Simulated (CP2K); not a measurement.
# GFN2-xTB run of [C9H8BiF3NO2]+

Aim: the energy difference between two shapes of [C9H8BiF3NO2]+ at GFN2-xTB, from 2 runs. 

The results are computed with CP2K 2026.2.

1 further run of the same task is left out (it didn't finish).

### 1 The molecule

[C9H8BiF3NO2]+: 24 atoms, total charge +1, spin state singlet. Geometry: a GFN2-xTB relaxation, a rough one for these elements and not checked as a minimum.

Some bond lengths: N2–C3 1.342 Å, C3–C4 1.402 Å, Bi1–C5 2.332 Å, C4–C5 1.454 Å, N2–C6 1.325 Å, C5–C6 1.452 Å, Bi1–O11 2.268 Å, O11–C12 1.265 Å, C12–C13 1.485 Å, C12–C14 1.417 Å, C14–C15 1.367 Å, C15–C16 1.546 Å, C16–F17 1.331 Å, C16–F18 1.330 Å, C16–F19 1.331 Å, Bi1–O20 2.202 Å. Some angles: N2–C3–C4 112.1°, C3–N2–C6 108.1°, C3–C4–C5 105.2°, Bi1–C5–C4 79.0°, Bi1–C5–C6 83.2°, C4–C5–C6 103.4°, C5–Bi1–O11 97.5°, C5–Bi1–O20 93.9°, O11–Bi1–O20 81.3°, N2–C6–C5 111.3°.

### 2 Energy and gradient at GFN2-xTB

Contents of mol.inp:

```
&GLOBAL
  PROJECT mol
  RUN_TYPE ENERGY_FORCE
  PRINT_LEVEL MEDIUM
&END GLOBAL

&FORCE_EVAL
  METHOD Quickstep
  &DFT
    CHARGE 1
    MULTIPLICITY 1
    ! Quickstep
    &QS
      METHOD XTB
      EPS_DEFAULT 1.0E-10
      &XTB
        GFN_TYPE TBLITE
        &TBLITE
          METHOD GFN2
        &END TBLITE
        CHECK_ATOMIC_CHARGES F
      &END XTB
    &END QS
    &POISSON
      PERIODIC NONE
      POISSON_SOLVER ANALYTIC
    &END POISSON
    &SCF
      SCF_GUESS ATOMIC
      EPS_SCF 1.0E-07
      MAX_SCF 150
      ADDED_MOS 4
      &DIAGONALIZATION
        ALGORITHM STANDARD
      &END DIAGONALIZATION
      &MIXING
        METHOD DIRECT_P_MIXING
        ALPHA 0.4
      &END MIXING
      &SMEAR ON
        METHOD FERMI_DIRAC
        ELECTRONIC_TEMPERATURE [K] 300
      &END SMEAR
    &END SCF
    &PRINT
      &MOMENTS
        PERIODIC F
        REFERENCE COM
        MAX_MOMENT 1
      &END MOMENTS
      &MO ON
        ENERGIES T
        OCCUPATION_NUMBERS T
        NDIGITS 6
        &EACH
          QS_SCF 0
        &END EACH
        ADD_LAST NUMERIC
      &END MO
      &HIRSHFELD OFF
      &END HIRSHFELD
    &END PRINT
  &END DFT
  &SUBSYS
    ! box in angstrom
    &CELL
      ABC [angstrom] 20.2 18.5 15
      PERIODIC NONE
    &END CELL
    &COORD
      UNIT bohr
      Bi     2.2903481     0.8607136     2.4043930
      N      7.3848418     1.9933776     0.9924653
      C      7.1864395    -0.5339610     1.0299763
      C      5.2277950    -1.4031972    -0.5271580
      C      4.1105512     0.8626222    -1.6100089
      C      5.6355035     2.8866133    -0.5595857
      H      8.4911253    -1.6446853     2.1183263
      H      4.8013594    -3.3166394    -1.0413714
      H      2.9537553     0.9548975    -3.2730434
      H      5.5372377     4.8600921    -1.0233056
      O     -1.2810831     3.0066299     1.4013453
      C     -3.3374264     2.2110929     0.4773259
      C     -5.3031006     4.1214360    -0.1240038
      C     -3.9132260    -0.3564968    -0.0213728
      C     -2.3796943    -2.3541452     0.5553338
      C     -3.3119718    -5.0601385    -0.0313128
      F     -3.8579137    -6.2794087     2.0989377
      F     -5.3668411    -5.0680943    -1.4789186
      F     -1.5122911    -6.3434893    -1.2334242
      O     -0.1850609    -2.3841352     1.5916029
      H     -4.6729148     6.0033386     0.4022282
      H     -5.7237348     4.0693740    -2.1394912
      H     -7.0516264     3.6665978     0.8634726
      H     -5.7220718    -0.7523756    -0.8724110
    &END COORD
    &TOPOLOGY
      &CENTER_COORDINATES
      &END CENTER_COORDINATES
    &END TOPOLOGY
  &END SUBSYS
  ! extra output
  &PRINT
    &FORCES ON
    &END FORCES
  &END PRINT
&END FORCE_EVAL
```

Started as:

```console
OMP_NUM_THREADS=1 cp2k.psmp mol.inp > mol.out
```

The log of the run:

```text
CP2K| version string:                                       CP2K version 2026.2
[...]
 GLOBAL| Method name                                                        CP2K
[...]
 GLOBAL| Run type                                                   ENERGY_FORCE
[...]
                             - Atoms:                                         24
[...]
                             - Spherical basis functions:                     72
[...]
 Number of electrons:                                                         86
[...]
  *** SCF run converged in    25 steps ***
[...]
  Fermi energy:                                                -0.50457345594737
[...]
 TB_DIPOLE| Moment [Debye]         -0.95912063       5.83295620      -0.45737109
 TB_DIPOLE| Derivative [a.u.]       0.00000000       0.00000000       0.00000000
[...]
 ENERGY| Total FORCE_EVAL ( QS ) energy [hartree]            -50.525112061558623
 FORCES| Atomic forces [hartree/bohr]
 FORCES|   Atom     x               y               z               |f|
 FORCES|      1 -4.08564922E-05 -2.66049964E-05 -1.58392111E-05   5.12636264E-05
 FORCES|      2 -1.18314729E-04  2.59050605E-05  4.69564703E-07   1.21118404E-04
 FORCES|      3  5.78017068E-05 -1.61777123E-05 -6.80890606E-05   9.07682535E-05
 FORCES|      4  6.07555553E-06 -2.06891551E-05  4.16181137E-05   4.68723896E-05
 FORCES|      5 -6.87807534E-05 -2.36637143E-05 -2.86031736E-05   7.81594841E-05
 FORCES|      6  1.23982677E-04  5.01023185E-06  3.95256961E-05   1.30227060E-04
 FORCES|      7  1.39571283E-05  1.69601572E-06  5.02326306E-06   1.49302067E-05
 FORCES|      8 -2.02704163E-05  1.45366280E-05  8.77863715E-07   2.49594466E-05
 FORCES|      9  1.47114927E-05  2.96949721E-05  2.88168839E-05   4.39161950E-05
 FORCES|     10 -8.27420557E-06  1.65635482E-05  1.74233602E-08   1.85152345E-05
 FORCES|     11 -6.44347844E-05 -3.16690781E-05 -1.21956891E-05   7.28251796E-05
 FORCES|     12  8.47055383E-05  5.93553224E-05  5.02446534E-05   1.14989598E-04
 FORCES|     13  2.33605894E-05 -2.84512361E-05  6.67750849E-05   7.62502586E-05
[...]
```

It took 1.3 s on 1 thread of AMD EPYC 7R43 (Zen 3), shared host; peak memory 0.18 GiB.

### 3 The distorted shape, same level

Contents of mol.inp:

```
&FORCE_EVAL
   METHOD QS
   &DFT
      CHARGE 1
      &QS
         METHOD XTB
         EPS_DEFAULT 1.0E-10
         &XTB
            GFN_TYPE TBLITE
            &TBLITE
               METHOD GFN2
            &END
            CHECK_ATOMIC_CHARGES F
         &END
      &END
      &POISSON
         PERIODIC NONE
         POISSON_SOLVER ANALYTIC
      &END
      &SCF
         SCF_GUESS ATOMIC
         EPS_SCF 1.0E-07
         MAX_SCF 150
         ADDED_MOS 4
         &DIAGONALIZATION
            ALGORITHM STANDARD
         &END
         &MIXING
            METHOD DIRECT_P_MIXING
            ALPHA 0.4
         &END
         &SMEAR ON
            METHOD FERMI_DIRAC
            ELECTRONIC_TEMPERATURE [K] 300
         &END
      &END
      &PRINT
         &MOMENTS
            PERIODIC F
            REFERENCE COM
            MAX_MOMENT 1
         &END
         &MO ON
            ENERGIES T
            OCCUPATION_NUMBERS T
            NDIGITS 6
            &EACH
               QS_SCF 0
            &END
            ADD_LAST NUMERIC
         &END
         &HIRSHFELD OFF
         &END
      &END
   &END
   &SUBSYS
      &CELL
         ABC 20.1 18.6 15
         PERIODIC NONE
      &END
      &COORD
         UNIT bohr
         Bi     1.9015029     0.7492688     2.5667621
         N      7.4144463     2.0634770     1.1081260
         C      7.0197316    -0.6489320     1.0517025
         C      5.1016804    -1.1997285    -0.7193658
         C      4.0686484     0.9430546    -1.4101288
         C      5.3576873     3.1702045    -0.7535907
         H      8.1971519    -1.5220705     2.1943897
         H      5.0646814    -3.5368757    -1.2171159
         H      3.0343805     0.9885384    -3.1330261
         H      5.6729673     4.7560778    -0.8989503
         O     -1.2075142     2.9598894     1.2823852
         C     -3.2517613     2.2908810     0.5975012
         C     -5.4851323     3.8859478    -0.0553161
         C     -3.8815617    -0.1223787    -0.1204795
         C     -2.2411245    -2.2300696     0.4773883
         C     -3.3831786    -4.9718203    -0.0665486
         F     -3.6690941    -6.2665945     2.2412530
         F     -5.3774047    -5.1189128    -1.2484079
         F     -1.3580044    -6.3780921    -1.0774330
         O      0.0174044    -2.2415364     1.8569280
         H     -4.5651758     6.1745459     0.3931008
         H     -6.0428301     4.0426949    -2.0742409
         H     -7.0887425     3.6918389     0.8060268
         H     -5.6315010    -0.8245348    -0.7043160
      &END
      &TOPOLOGY
         &CENTER_COORDINATES
         &END
      &END
   &END
   &PRINT
      &FORCES ON
      &END
   &END
&END

&GLOBAL
   PROJECT_NAME mol
   RUN_TYPE ENERGY_FORCE
   PRINT_LEVEL MEDIUM
&END
```

Started as:

```console
OMP_NUM_THREADS=1 cp2k.psmp mol.inp > mol.out
```

The log of the run:

```text
CP2K| version string:                                       CP2K version 2026.2
[...]
 GLOBAL| Method name                                                        CP2K
[...]
 GLOBAL| Run type                                                   ENERGY_FORCE
[...]
                             - Atoms:                                         24
[...]
                             - Spherical basis functions:                     72
[...]
 Number of electrons:                                                         86
[...]
  *** SCF run converged in    31 steps ***
[...]
  Fermi energy:                                                -0.51137280550498
[...]
 TB_DIPOLE| Moment [Debye]         -5.34017397       5.56101427      -0.65449434
 TB_DIPOLE| Derivative [a.u.]       0.00000000       0.00000000       0.00000000
[...]
 ENERGY| Total FORCE_EVAL ( QS ) energy [hartree]            -50.256021973340857
 FORCES| Atomic forces [hartree/bohr]
 FORCES|   Atom     x               y               z               |f|
 FORCES|      1  8.10927355E-02  3.60586536E-02  6.06279520E-03   8.89551332E-02
 FORCES|      2 -8.48772461E-02 -3.66504138E-02 -5.94179248E-02   1.09899452E-01
 FORCES|      3 -3.52034257E-02  1.33567160E-01 -4.71538564E-02   1.45955314E-01
 FORCES|      4  8.10955131E-02 -1.74872818E-01  6.98307572E-02   2.05020290E-01
 FORCES|      5 -7.51259261E-02  9.49555694E-02 -7.66825625E-02   1.43320202E-01
 FORCES|      6  4.70042620E-02 -3.33031149E-01  1.32429197E-01   3.61464575E-01
 FORCES|      7  4.68102332E-02 -4.70378562E-02  4.10125603E-02   7.80114604E-02
 FORCES|      8 -1.47723246E-02  7.04158182E-02  5.09887068E-03   7.21291031E-02
 FORCES|      9 -1.87174547E-02  2.76914825E-03 -1.15141211E-02   2.21491823E-02
 FORCES|     10  3.89970594E-02  2.87180931E-01 -3.74363869E-02   2.92224470E-01
 FORCES|     11  5.36564195E-02  5.28584813E-02  2.90119063E-02   8.07138223E-02
 FORCES|     12 -1.02919258E-01 -1.07912849E-02 -5.36468741E-02   1.16562483E-01
 FORCES|     13  1.23392865E-01  1.17549293E-01 -4.11791420E-02   1.75326430E-01
[...]
```

Wall time 1.2 s (1 thread of AMD EPYC 7R43 (Zen 3), shared host); peak memory 0.18 GiB.

### 4 Summary of results

At GFN2-xTB:

| quantity | value |
| --- | --- |
| first shape: total energy | -50.52511 Eh |
| first shape: HOMO energy | -14.71 eV |
| first shape: LUMO energy | -12.87 eV |
| first shape: HOMO–LUMO gap | 1.84 eV |
| first shape: dispersion energy | -60.30 kJ/mol |
| first shape: largest force on an atom | 0.007 eV/Å |
| distorted shape: total energy | -50.25602 Eh |
| distorted shape: HOMO energy | -14.00 eV |
| distorted shape: LUMO energy | -13.83 eV |
| distorted shape: HOMO–LUMO gap | 0.17 eV |
| distorted shape: dispersion energy | -62.99 kJ/mol |
| distorted shape: largest force on an atom | 18.587 eV/Å |
| energy change with the atoms displaced | 7.322 eV |

What this shows: With the atoms displaced the energy rises by 7.32 eV (169 kcal/mol).
